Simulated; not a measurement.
**C8H24Au2P2: relaxing the atoms**

The task, for C8H24Au2P2: one run (relaxing the atoms).

Method: DFT PBE+D3(BJ), Gaussian basis def2-svp.

## 1. The system as given

Bond lengths (14 of 34 bonds, heavy atoms first): Au1–C2 2.060 Å, Au1–P3 2.330 Å, P3–C7 1.830 Å, P3–C11 1.830 Å, P3–C15 1.830 Å, Au19–C20 2.060 Å, Au19–P21 2.330 Å, P21–C25 1.830 Å, P21–C29 1.830 Å, P21–C33 1.830 Å, C2–H4 1.100 Å, C2–H5 1.100 Å, C2–H6 1.100 Å, C7–H8 1.100 Å. Angles (14 of 62 angles, heavy atoms first): C2–Au1–P3 180.0°, Au1–P3–C7 114.8°, Au1–P3–C11 114.8°, Au1–P3–C15 114.8°, C7–P3–C11 103.6°, C7–P3–C15 103.6°, C11–P3–C15 103.6°, C20–Au19–P21 180.0°, Au19–P21–C25 114.8°, Au19–P21–C29 114.8°, Au19–P21–C33 114.8°, C25–P21–C29 103.6°, C25–P21–C33 103.6°, C29–P21–C33 103.6°.

As a file:

```xyz
36

Au    0.0000    0.0000    0.0000
C     0.0000    0.0000   -2.0600
P     0.0000    0.0000    2.3300
H     0.8891   -0.5335   -2.4272
H    -0.9066   -0.5033   -2.4272
H     0.0175    1.0368   -2.4272
C    -1.4240    0.8544    3.0990
H    -1.5277    1.8594    2.6640
H    -2.3422    0.2782    2.9126
H    -1.2591    0.9399    4.1832
C    -0.0279   -1.6604    3.0990
H    -1.0214   -1.8476    3.5325
H     0.1879   -2.4223    2.3355
H     0.7329   -1.7107    3.8918
C     1.4519    0.8060    3.0990
H     1.9929    0.0749    3.7176
H     2.1204    1.1860    2.3124
H     1.1163    1.6423    3.7298
Au    3.3500    0.0000    0.0000
C     3.3500   -1.9985   -0.4996
P     3.3500    2.2604    0.5651
H     2.4073   -2.4595   -0.1697
H     3.4473   -2.1043   -1.5902
H     4.1954   -2.5004   -0.0061
C     4.8597    3.1742    0.0806
H     5.7444    2.5487    0.2708
H     4.8106    3.4233   -0.9897
H     4.9329    4.1006    0.6692
C     1.9962    3.2397   -0.1813
H     2.4148    3.9489   -0.9104
H     1.2920    2.5647   -0.6898
H     1.4667    3.7948    0.6070
C     3.1941    2.6055    2.3555
H     2.4682    3.4171    2.5112
H     2.8479    1.6999    2.8752
H     4.1725    2.9070    2.7579
```

## 2. Relaxing the atoms: C8H24Au2P2

input.yaml

```yaml
relax:
  f_tol: 0.001
  max_steps: 200
crystal:
  periodic: [false, false, false]
  atoms:
    - { symbol: Au, position_ang: [0.0, 0.0, 0.0] }
    - { symbol: C, position_ang: [0.0, 0.0, -2.06] }
    - { symbol: P, position_ang: [0.0, 0.0, 2.33] }
    - { symbol: H, position_ang: [0.88914, -0.53348, -2.42719] }
    - { symbol: H, position_ang: [-0.90658, -0.50327, -2.42719] }
    - { symbol: H, position_ang: [0.01745, 1.03676, -2.42719] }
    - { symbol: C, position_ang: [-1.42395, 0.85437, 3.09897] }
    - { symbol: H, position_ang: [-1.52771, 1.85939, 2.66403] }
    - { symbol: H, position_ang: [-2.34223, 0.27815, 2.91258] }
    - { symbol: H, position_ang: [-1.25906, 0.93986, 4.18317] }
    - { symbol: C, position_ang: [-0.02792, -1.66037, 3.09897] }
    - { symbol: H, position_ang: [-1.0214, -1.84758, 3.5325] }
    - { symbol: H, position_ang: [0.1879, -2.42229, 2.33549] }
    - { symbol: H, position_ang: [0.73293, -1.71068, 3.89179] }
    - { symbol: C, position_ang: [1.45188, 0.80601, 3.09897] }
    - { symbol: H, position_ang: [1.9929, 0.07489, 3.71764] }
    - { symbol: H, position_ang: [2.12038, 1.18595, 2.31236] }
    - { symbol: H, position_ang: [1.1163, 1.64235, 3.72977] }
    - { symbol: Au, position_ang: [3.35, 0.0, 0.0] }
    - { symbol: C, position_ang: [3.35, -1.99849, -0.49962] }
    - { symbol: P, position_ang: [3.35, 2.26043, 0.56511] }
    - { symbol: H, position_ang: [2.40731, -2.45946, -0.16971] }
    - { symbol: H, position_ang: [3.44734, -2.10434, -1.59018] }
    - { symbol: H, position_ang: [4.19535, -2.50035, -0.00614] }
    - { symbol: C, position_ang: [4.85971, 3.17418, 0.08063] }
    - { symbol: H, position_ang: [5.74438, 2.54872, 0.27077] }
    - { symbol: H, position_ang: [4.81058, 3.42326, -0.98968] }
    - { symbol: H, position_ang: [4.93295, 4.10061, 0.66916] }
    - { symbol: C, position_ang: [1.99617, 3.23967, -0.1813] }
    - { symbol: H, position_ang: [2.41485, 3.94894, -0.91044] }
    - { symbol: H, position_ang: [1.292, 2.56472, -0.68983] }
    - { symbol: H, position_ang: [1.46671, 3.7948, 0.60705] }
    - { symbol: C, position_ang: [3.19413, 2.60546, 2.35552] }
    - { symbol: H, position_ang: [2.46823, 3.41715, 2.51121] }
    - { symbol: H, position_ang: [2.84786, 1.6999, 2.87519] }
    - { symbol: H, position_ang: [4.17248, 2.90703, 2.75788] }
basis:
  gaussian: { orbitals: def2-svp }
hamiltonian:
  xc: pbe
  dispersion: d3bj
```

Run with:

```
> dft run input.yaml --threads 8 --pin off --max-ram 10240MiB --backend cpu --events-out ev --progress --plain --runs-dir out
```

Log:

```text
Warning: RAYON_NUM_THREADS=8 ignored (pool sized by the plan → 8); use --threads N
The last accepted step is kept in <dir> (removed where the run ends without a failure and the disk answers)
Engine: dft, x86_64-unknown-linux-gnu
Functional definition: PBE
  parameter kappa = 0.804
  parameter beta = 0.06672455060314922
  exchange = pbe_x(kappa = kappa, mu = beta*pi^2/3)
  correlation = pbe_c(beta = beta)
3710 factors; their error is unknown
mean field evaluation 1: about -34578.5727 eV, gradient 1.3e2 eV
mean field evaluation 2: about -34501.5988 eV, gradient 2.0e2 eV
mean field evaluation 4: about -34621.1454 eV, gradient 1.6e1 eV
mean field evaluation 8: about -34621.7077 eV, gradient 2.3e-1 eV
mean field evaluation 16: about -34621.6125 eV, gradient 2.8e-3 eV
mean field -34621.61254928 eV, -1272.3207938142 hartree, gradient 3.5e-5 eV, S^2 0.000000; 0 other end points of the search recorded, 0 dependent functions left out
[... from here on, the SCF cycles and remarks between the steps are left out, and one step in 2 is shown ...]
relax step   1: F+E_penalty+E_count = -34622.95405711 eV  Δ(F+E_penalty+E_count) = +0.000e0 eV  max|allowed force component| = 2.442e0 eV/Å  Δτ_max = 0.0000 Å  (34 SCF iters, accepted)
relax step   2: F+E_penalty+E_count = -34624.20780572 eV  Δ(F+E_penalty+E_count) = -1.254e0 eV  max|allowed force component| = 9.862e-1 eV/Å  Δτ_max = 0.1943 Å  (31 SCF iters, accepted)
relax step   4: F+E_penalty+E_count = -34624.79271568 eV  Δ(F+E_penalty+E_count) = -2.304e-1 eV  max|allowed force component| = 2.369e-1 eV/Å  Δτ_max = 0.1950 Å  (30 SCF iters, accepted)
relax step   6: F+E_penalty+E_count = -34625.04380750 eV  Δ(F+E_penalty+E_count) = -1.051e-1 eV  max|allowed force component| = 2.897e-1 eV/Å  Δτ_max = 0.2000 Å  (30 SCF iters, accepted)
relax step   8: F+E_penalty+E_count = -34625.22146615 eV  Δ(F+E_penalty+E_count) = -7.927e-2 eV  max|allowed force component| = 3.495e-1 eV/Å  Δτ_max = 0.1999 Å  (30 SCF iters, accepted)
relax step  10: F+E_penalty+E_count = -34625.36635611 eV  Δ(F+E_penalty+E_count) = -1.014e-1 eV  max|allowed force component| = 1.420e-1 eV/Å  Δτ_max = 0.2000 Å  (29 SCF iters, accepted)
relax step  12: F+E_penalty+E_count = -34625.42428728 eV  Δ(F+E_penalty+E_count) = -2.096e-2 eV  max|allowed force component| = 6.131e-1 eV/Å  Δτ_max = 0.1948 Å  (29 SCF iters, accepted)
relax step  14: F+E_penalty+E_count = -34625.48137162 eV  Δ(F+E_penalty+E_count) = -2.388e-2 eV  max|allowed force component| = 6.179e-2 eV/Å  Δτ_max = 0.2000 Å  (30 SCF iters, accepted)
relax step  16: F+E_penalty+E_count = -34625.49298640 eV  Δ(F+E_penalty+E_count) = -1.014e-2 eV  max|allowed force component| = 1.368e-1 eV/Å  Δτ_max = 0.1279 Å  (31 SCF iters, accepted)
relax step  18: F+E_penalty+E_count = -34625.50039503 eV  Δ(F+E_penalty+E_count) = -3.715e-3 eV  max|allowed force component| = 8.091e-2 eV/Å  Δτ_max = 0.1085 Å  (31 SCF iters, accepted)
relax step  20: F+E_penalty+E_count = -34625.50438160 eV  Δ(F+E_penalty+E_count) = -1.680e-3 eV  max|allowed force component| = 1.860e-1 eV/Å  Δτ_max = 0.0953 Å  (31 SCF iters, accepted)
relax step  22: F+E_penalty+E_count = -34625.51013823 eV  Δ(F+E_penalty+E_count) = -4.143e-3 eV  max|allowed force component| = 1.364e-1 eV/Å  Δτ_max = 0.0602 Å  (31 SCF iters, accepted)
relax step  24: F+E_penalty+E_count = -34625.51107134 eV  Δ(F+E_penalty+E_count) = +3.892e-3 eV  max|allowed force component| = 4.119e-1 eV/Å  Δτ_max = 0.1956 Å  (30 SCF iters, rejected (line search))
relax step  26: F+E_penalty+E_count = -34625.52104082 eV  Δ(F+E_penalty+E_count) = -3.059e-3 eV  max|allowed force component| = 1.124e-1 eV/Å  Δτ_max = 0.0969 Å  (31 SCF iters, accepted)
relax step  28: F+E_penalty+E_count = -34625.52369665 eV  Δ(F+E_penalty+E_count) = -2.656e-3 eV  max|allowed force component| = 6.241e-2 eV/Å  Δτ_max = 0.0732 Å  (31 SCF iters, accepted)
relax step  30: F+E_penalty+E_count = -34625.53030848 eV  Δ(F+E_penalty+E_count) = -3.674e-3 eV  max|allowed force component| = 1.433e-1 eV/Å  Δτ_max = 0.1097 Å  (31 SCF iters, accepted)
relax step  32: F+E_penalty+E_count = -34625.54008984 eV  Δ(F+E_penalty+E_count) = -7.934e-3 eV  max|allowed force component| = 1.044e-1 eV/Å  Δτ_max = 0.0872 Å  (31 SCF iters, accepted)
relax step  34: F+E_penalty+E_count = -34625.54417488 eV  Δ(F+E_penalty+E_count) = -9.909e-4 eV  max|allowed force component| = 1.195e-1 eV/Å  Δτ_max = 0.1705 Å  (31 SCF iters, accepted)
relax step  36: F+E_penalty+E_count = -34625.54553248 eV  Δ(F+E_penalty+E_count) = -2.917e-4 eV  max|allowed force component| = 5.455e-3 eV/Å  Δτ_max = 0.0102 Å  (33 SCF iters, accepted)
relax step  38: F+E_penalty+E_count = -34625.54574521 eV  Δ(F+E_penalty+E_count) = -8.194e-5 eV  max|allowed force component| = 4.366e-3 eV/Å  Δτ_max = 0.0168 Å  (32 SCF iters, accepted)
relax step  40: F+E_penalty+E_count = -34625.54582816 eV  Δ(F+E_penalty+E_count) = -2.842e-5 eV  max|allowed force component| = 2.213e-3 eV/Å  Δτ_max = 0.0073 Å  (24 SCF iters, accepted)
relax step  42: F+E_penalty+E_count = -34625.54590681 eV  Δ(F+E_penalty+E_count) = -4.839e-5 eV  max|allowed force component| = 7.713e-3 eV/Å  Δτ_max = 0.0245 Å  (32 SCF iters, accepted)
relax step  44: F+E_penalty+E_count = -34625.54610397 eV  Δ(F+E_penalty+E_count) = -1.902e-4 eV  max|allowed force component| = 2.477e-2 eV/Å  Δτ_max = 0.0110 Å  (32 SCF iters, accepted)
relax step  46: F+E_penalty+E_count = -34625.54661331 eV  Δ(F+E_penalty+E_count) = -3.896e-4 eV  max|allowed force component| = 3.751e-2 eV/Å  Δτ_max = 0.0846 Å  (31 SCF iters, accepted)
relax step  48: F+E_penalty+E_count = -34625.54765309 eV  Δ(F+E_penalty+E_count) = -8.502e-4 eV  max|allowed force component| = 6.887e-2 eV/Å  Δτ_max = 0.1384 Å  (31 SCF iters, accepted)
relax step  50: F+E_penalty+E_count = -34625.54766277 eV  Δ(F+E_penalty+E_count) = +5.537e-4 eV  max|allowed force component| = 1.521e-1 eV/Å  Δτ_max = 0.1728 Å  (30 SCF iters, rejected (line search))
relax step  52: F+E_penalty+E_count = -34625.55209660 eV  Δ(F+E_penalty+E_count) = -3.284e-3 eV  max|allowed force component| = 9.987e-2 eV/Å  Δτ_max = 0.0953 Å  (31 SCF iters, accepted)
relax step  54: F+E_penalty+E_count = -34625.55691574 eV  Δ(F+E_penalty+E_count) = -2.560e-3 eV  max|allowed force component| = 1.715e-1 eV/Å  Δτ_max = 0.0585 Å  (31 SCF iters, accepted)
relax step  56: F+E_penalty+E_count = -34625.56471992 eV  Δ(F+E_penalty+E_count) = -3.374e-3 eV  max|allowed force component| = 2.340e-1 eV/Å  Δτ_max = 0.1954 Å  (29 SCF iters, accepted)
relax step  58: F+E_penalty+E_count = -34625.57811349 eV  Δ(F+E_penalty+E_count) = -8.481e-3 eV  max|allowed force component| = 1.367e-1 eV/Å  Δτ_max = 0.0940 Å  (31 SCF iters, accepted)
relax step  60: F+E_penalty+E_count = -34625.59356191 eV  Δ(F+E_penalty+E_count) = -8.766e-3 eV  max|allowed force component| = 2.334e-1 eV/Å  Δτ_max = 0.0732 Å  (31 SCF iters, accepted)
relax step  62: F+E_penalty+E_count = -34625.60655211 eV  Δ(F+E_penalty+E_count) = -4.225e-4 eV  max|allowed force component| = 4.117e-1 eV/Å  Δτ_max = 0.1941 Å  (29 SCF iters, accepted)
relax step  64: F+E_penalty+E_count = -34625.61627875 eV  Δ(F+E_penalty+E_count) = -9.820e-4 eV  max|allowed force component| = 5.882e-2 eV/Å  Δτ_max = 0.0495 Å  (32 SCF iters, accepted)
relax step  66: F+E_penalty+E_count = -34625.61796501 eV  Δ(F+E_penalty+E_count) = -6.075e-4 eV  max|allowed force component| = 1.831e-2 eV/Å  Δτ_max = 0.0381 Å  (32 SCF iters, accepted)
relax step  68: F+E_penalty+E_count = -34625.61888785 eV  Δ(F+E_penalty+E_count) = -2.413e-4 eV  max|allowed force component| = 1.633e-2 eV/Å  Δτ_max = 0.0345 Å  (32 SCF iters, accepted)
relax step  70: F+E_penalty+E_count = -34625.61901574 eV  Δ(F+E_penalty+E_count) = -8.596e-5 eV  max|allowed force component| = 3.697e-3 eV/Å  Δτ_max = 0.0068 Å  (25 SCF iters, accepted)
relax step  72: F+E_penalty+E_count = -34625.61902567 eV  Δ(F+E_penalty+E_count) = -4.255e-6 eV  max|allowed force component| = 1.523e-3 eV/Å  Δτ_max = 0.0028 Å  (24 SCF iters, accepted)
relax step  74: F+E_penalty+E_count = -34625.61902711 eV  Δ(F+E_penalty+E_count) = -3.810e-7 eV  max|allowed force component| = 3.238e-4 eV/Å  Δτ_max = 0.0013 Å  (23 SCF iters, accepted)
relax step  76: F+E_penalty+E_count = -34625.61902761 eV  Δ(F+E_penalty+E_count) = -2.650e-7 eV  max|allowed force component| = 7.455e-4 eV/Å  Δτ_max = 0.0015 Å  (23 SCF iters, accepted)
[... 2 lines left out ...]
mean field -34624.30522816 eV, -1272.4197479380 hartree, gradient 9.9e-6 eV, S^2 0.000000; 1 other end points of the search recorded, 0 dependent functions left out
[... 2 lines left out ...]
Total energy: -34625.61909515 eV, -1272.4680316591 hartree
Atom 0 at     0.272499     0.459883    -0.142393 Å, force     0.000123     0.000118     0.000049 eV/Å
Atom 1 at     0.621848     1.049913    -2.102911 Å, force    -0.000330     0.000142     0.000256 eV/Å
Atom 2 at    -0.268577    -0.263619     2.028315 Å, force    -0.000272    -0.000138     0.000061 eV/Å
Atom 3 at     1.605395     0.676616    -2.458755 Å, force    -0.000056    -0.000110    -0.000180 eV/Å
Atom 4 at    -0.159771     0.635716    -2.774190 Å, force     0.000255    -0.000129    -0.000001 eV/Å
Atom 5 at     0.601540     2.155565    -2.215303 Å, force     0.000104     0.000039     0.000185 eV/Å
Atom 6 at    -2.023885     0.056567     2.498804 Å, force    -0.000141     0.000067     0.000031 eV/Å
Atom 7 at    -2.219168     1.146107     2.461962 Å, force     0.000039    -0.000077    -0.000038 eV/Å
Atom 8 at    -2.691067    -0.435689     1.764738 Å, force     0.000064    -0.000001     0.000030 eV/Å
Atom 9 at    -2.248831    -0.324791     3.515846 Å, force     0.000054    -0.000004    -0.000054 eV/Å
Atom 10 at    -0.090274    -2.073986     2.296849 Å, force     0.000108    -0.000132    -0.000142 eV/Å
Atom 11 at    -0.716213    -2.611286     1.558184 Å, force     0.000001     0.000088     0.000073 eV/Å
Atom 12 at     0.966807    -2.354155     2.127267 Å, force     0.000041    -0.000008     0.000008 eV/Å
Atom 13 at    -0.397093    -2.361805     3.322989 Å, force    -0.000018     0.000127    -0.000063 eV/Å
Atom 14 at     0.670423     0.468562     3.433267 Å, force     0.000050    -0.000075    -0.000146 eV/Å
Atom 15 at     0.356524     0.030256     4.402334 Å, force     0.000037     0.000060    -0.000041 eV/Å
Atom 16 at     1.750624     0.281176     3.260532 Å, force     0.000001     0.000028     0.000051 eV/Å
Atom 17 at     0.502032     1.562996     3.451780 Å, force     0.000008    -0.000048     0.000006 eV/Å
Atom 18 at     3.410528     0.064475     0.987143 Å, force    -0.000431    -0.000186     0.000186 eV/Å
Atom 19 at     3.472869    -1.989328     1.290206 Å, force     0.000461    -0.000507    -0.000016 eV/Å
Atom 20 at     3.500457     2.386231     0.627399 Å, force     0.000425     0.000412     0.000034 eV/Å
Atom 21 at     3.256073    -2.261612     2.345867 Å, force     0.000004     0.000168    -0.000616 eV/Å
Atom 22 at     2.741970    -2.508011     0.634340 Å, force     0.000361     0.000217     0.000443 eV/Å
Atom 23 at     4.482605    -2.383312     1.048626 Å, force    -0.000746     0.000216     0.000100 eV/Å
Atom 24 at     3.688928     2.881346    -1.133456 Å, force    -0.000458    -0.000600    -0.000130 eV/Å
Atom 25 at     4.599875     2.405926    -1.546087 Å, force     0.000079     0.000192     0.000211 eV/Å
Atom 26 at     2.814459     2.509669    -1.700764 Å, force     0.000194     0.000243     0.000106 eV/Å
Atom 27 at     3.765542     3.982888    -1.236701 Å, force     0.000032     0.000102    -0.000127 eV/Å
Atom 28 at     2.070775     3.395287     1.201453 Å, force     0.000098    -0.000290     0.000019 eV/Å
Atom 29 at     1.153928     3.000692     0.716138 Å, force     0.000127     0.000103     0.000083 eV/Å
Atom 30 at     1.963984     3.283399     2.298081 Å, force     0.000019     0.000077    -0.000397 eV/Å
Atom 31 at     2.204846     4.467193     0.950905 Å, force    -0.000074    -0.000045     0.000064 eV/Å
Atom 32 at     4.935741     3.206842     1.446868 Å, force     0.000192    -0.000394     0.000464 eV/Å
Atom 33 at     4.960399     4.294636     1.231260 Å, force    -0.000051     0.000067    -0.000038 eV/Å
Atom 34 at     4.871059     3.049090     2.541192 Å, force     0.000036     0.000113    -0.000528 eV/Å
Atom 35 at     5.873231     2.738851     1.088507 Å, force    -0.000335     0.000164     0.000060 eV/Å
Dipole moment:    -0.193898     0.686306     0.777587 e Å
```

It took 8.3 min on 8 threads of Intel Xeon Platinum 8488C (Sapphire Rapids), shared host; peak memory 0.99 GiB.

The steps of the relaxation:

| step | energy from step 1 (eV) | largest force component (eV/Å) |
| --- | --- | --- |
| 1 | 0.0000 | 2.4419 |
| 2 | -1.2537 | 0.9862 |
| 3 | -1.6083 | 0.3848 |
| 4 | -1.8387 | 0.2369 |
| 5 | -1.9846 | 0.2187 |
| 6 | -2.0898 | 0.2897 |
| 7 | -2.1881 | 0.2768 |
| 8 | -2.2674 | 0.3495 |
| 9 | -2.3109 | 0.5827 |
| 10 | -2.4123 | 0.1420 |
| 11 | -2.4493 | 0.3858 |
| 12 | -2.4702 | 0.6131 |
| 13 | -2.5034 | 0.3578 |
| 14 | -2.5273 | 0.0618 |
| 15 | -2.5288 | 0.1318 |
| 16 | -2.5389 | 0.1368 |
| 17 | -2.5426 | 0.1031 |
| 18 | -2.5463 | 0.0809 |
| 19 | -2.5486 | 0.1539 |
| 20 | -2.5503 | 0.1860 |
| 21 | -2.5519 | 0.2250 |
| 22 | -2.5561 | 0.1364 |
| 23 | -2.5609 | 0.0199 |
| 24 | -2.5570 | 0.4119 |
| 25 | -2.5639 | 0.0259 |
| 26 | -2.5670 | 0.1124 |
| 27 | -2.5663 | 0.3426 |
| 28 | -2.5696 | 0.0624 |
| 29 | -2.5726 | 0.0608 |
| 30 | -2.5763 | 0.1433 |
| 31 | -2.5781 | 0.3257 |
| 32 | -2.5860 | 0.1044 |
| 33 | -2.5891 | 0.0138 |
| 34 | -2.5901 | 0.1195 |
| 35 | -2.5912 | 0.0322 |
| 36 | -2.5915 | 0.0055 |
| 37 | -2.5916 | 0.0050 |
| 38 | -2.5917 | 0.0044 |
| 39 | -2.5917 | 0.0037 |
| 40 | -2.5918 | 0.0022 |
| 41 | -2.5918 | 0.0031 |
| 42 | -2.5918 | 0.0077 |
| 43 | -2.5919 | 0.0259 |
| 44 | -2.5920 | 0.0248 |
| 45 | -2.5922 | 0.0252 |
| 46 | -2.5926 | 0.0375 |
| 47 | -2.5927 | 0.0418 |
| 48 | -2.5936 | 0.0689 |
| 49 | -2.5942 | 0.0876 |
| 50 | -2.5936 | 0.1521 |
| 51 | -2.5948 | 0.1028 |
| 52 | -2.5980 | 0.0999 |
| 53 | -2.6003 | 0.1019 |
| 54 | -2.6029 | 0.1715 |
| 55 | -2.6073 | 0.2152 |
| 56 | -2.6107 | 0.2340 |
| 57 | -2.6156 | 0.2559 |
| 58 | -2.6241 | 0.1367 |
| 59 | -2.6307 | 0.3645 |
| 60 | -2.6395 | 0.2334 |
| 61 | -2.6521 | 0.1348 |
| 62 | -2.6525 | 0.4117 |
| 63 | -2.6612 | 0.1220 |
| 64 | -2.6622 | 0.0588 |
| 65 | -2.6633 | 0.0183 |
| 66 | -2.6639 | 0.0183 |
| 67 | -2.6646 | 0.0304 |
| 68 | -2.6648 | 0.0163 |
| 69 | -2.6649 | 0.0157 |
| 70 | -2.6650 | 0.0037 |
| 71 | -2.6650 | 0.0021 |
| 72 | -2.6650 | 0.0015 |
| 73 | -2.6650 | 0.0008 |
| 74 | -2.6650 | 0.0003 |
| 75 | -2.6650 | 0.0005 |
| 76 | -2.6650 | 0.0007 |

Step 1 is the start. Steps 24, 27, 50 were tried and not accepted.

Before: Bond lengths (14 of 34 bonds, heavy atoms first): Au1–C2 2.060 Å, Au1–P3 2.330 Å, P3–C7 1.830 Å, P3–C11 1.830 Å, P3–C15 1.830 Å, Au19–C20 2.060 Å, Au19–P21 2.330 Å, P21–C25 1.830 Å, P21–C29 1.830 Å, P21–C33 1.830 Å, C2–H4 1.100 Å, C2–H5 1.100 Å, C2–H6 1.100 Å, C7–H8 1.100 Å. Angles (14 of 62 angles, heavy atoms first): C2–Au1–P3 180.0°, Au1–P3–C7 114.8°, Au1–P3–C11 114.8°, Au1–P3–C15 114.8°, C7–P3–C11 103.6°, C7–P3–C15 103.6°, C11–P3–C15 103.6°, C20–Au19–P21 180.0°, Au19–P21–C25 114.8°, Au19–P21–C29 114.8°, Au19–P21–C33 114.8°, C25–P21–C29 103.6°, C25–P21–C33 103.6°, C29–P21–C33 103.6°.

After: Bond lengths (14 of 34 bonds, heavy atoms first): Au1–C2 2.077 Å, Au1–P3 2.351 Å, P3–C7 1.845 Å, P3–C11 1.839 Å, P3–C15 1.842 Å, Au19–C20 2.077 Å, Au19–P21 2.351 Å, P21–C25 1.839 Å, P21–C29 1.842 Å, P21–C33 1.845 Å, C2–H4 1.111 Å, C2–H5 1.110 Å, C2–H6 1.112 Å, C7–H8 1.108 Å. Angles (14 of 62 angles, heavy atoms first): C2–Au1–P3 176.0°, Au1–P3–C7 113.6°, Au1–P3–C11 114.5°, Au1–P3–C15 117.7°, C7–P3–C11 103.1°, C7–P3–C15 102.8°, C11–P3–C15 103.3°, C20–Au19–P21 176.1°, Au19–P21–C25 114.6°, Au19–P21–C29 117.6°, Au19–P21–C33 113.6°, C25–P21–C29 103.3°, C25–P21–C33 103.0°, C29–P21–C33 102.8°.

## 3. Summary of results

| step | energy (eV) | charge | 2S+1 typed | ⟨S²⟩ | dipole (D) | time |
| --- | --- | --- | --- | --- | --- | --- |
| 2 | -34625.619 | 0 | 1 | 0.00 | 5.07 | 8.3 min |

What this shows: The values hold for the settings typed; their convergence was not tested in this session.
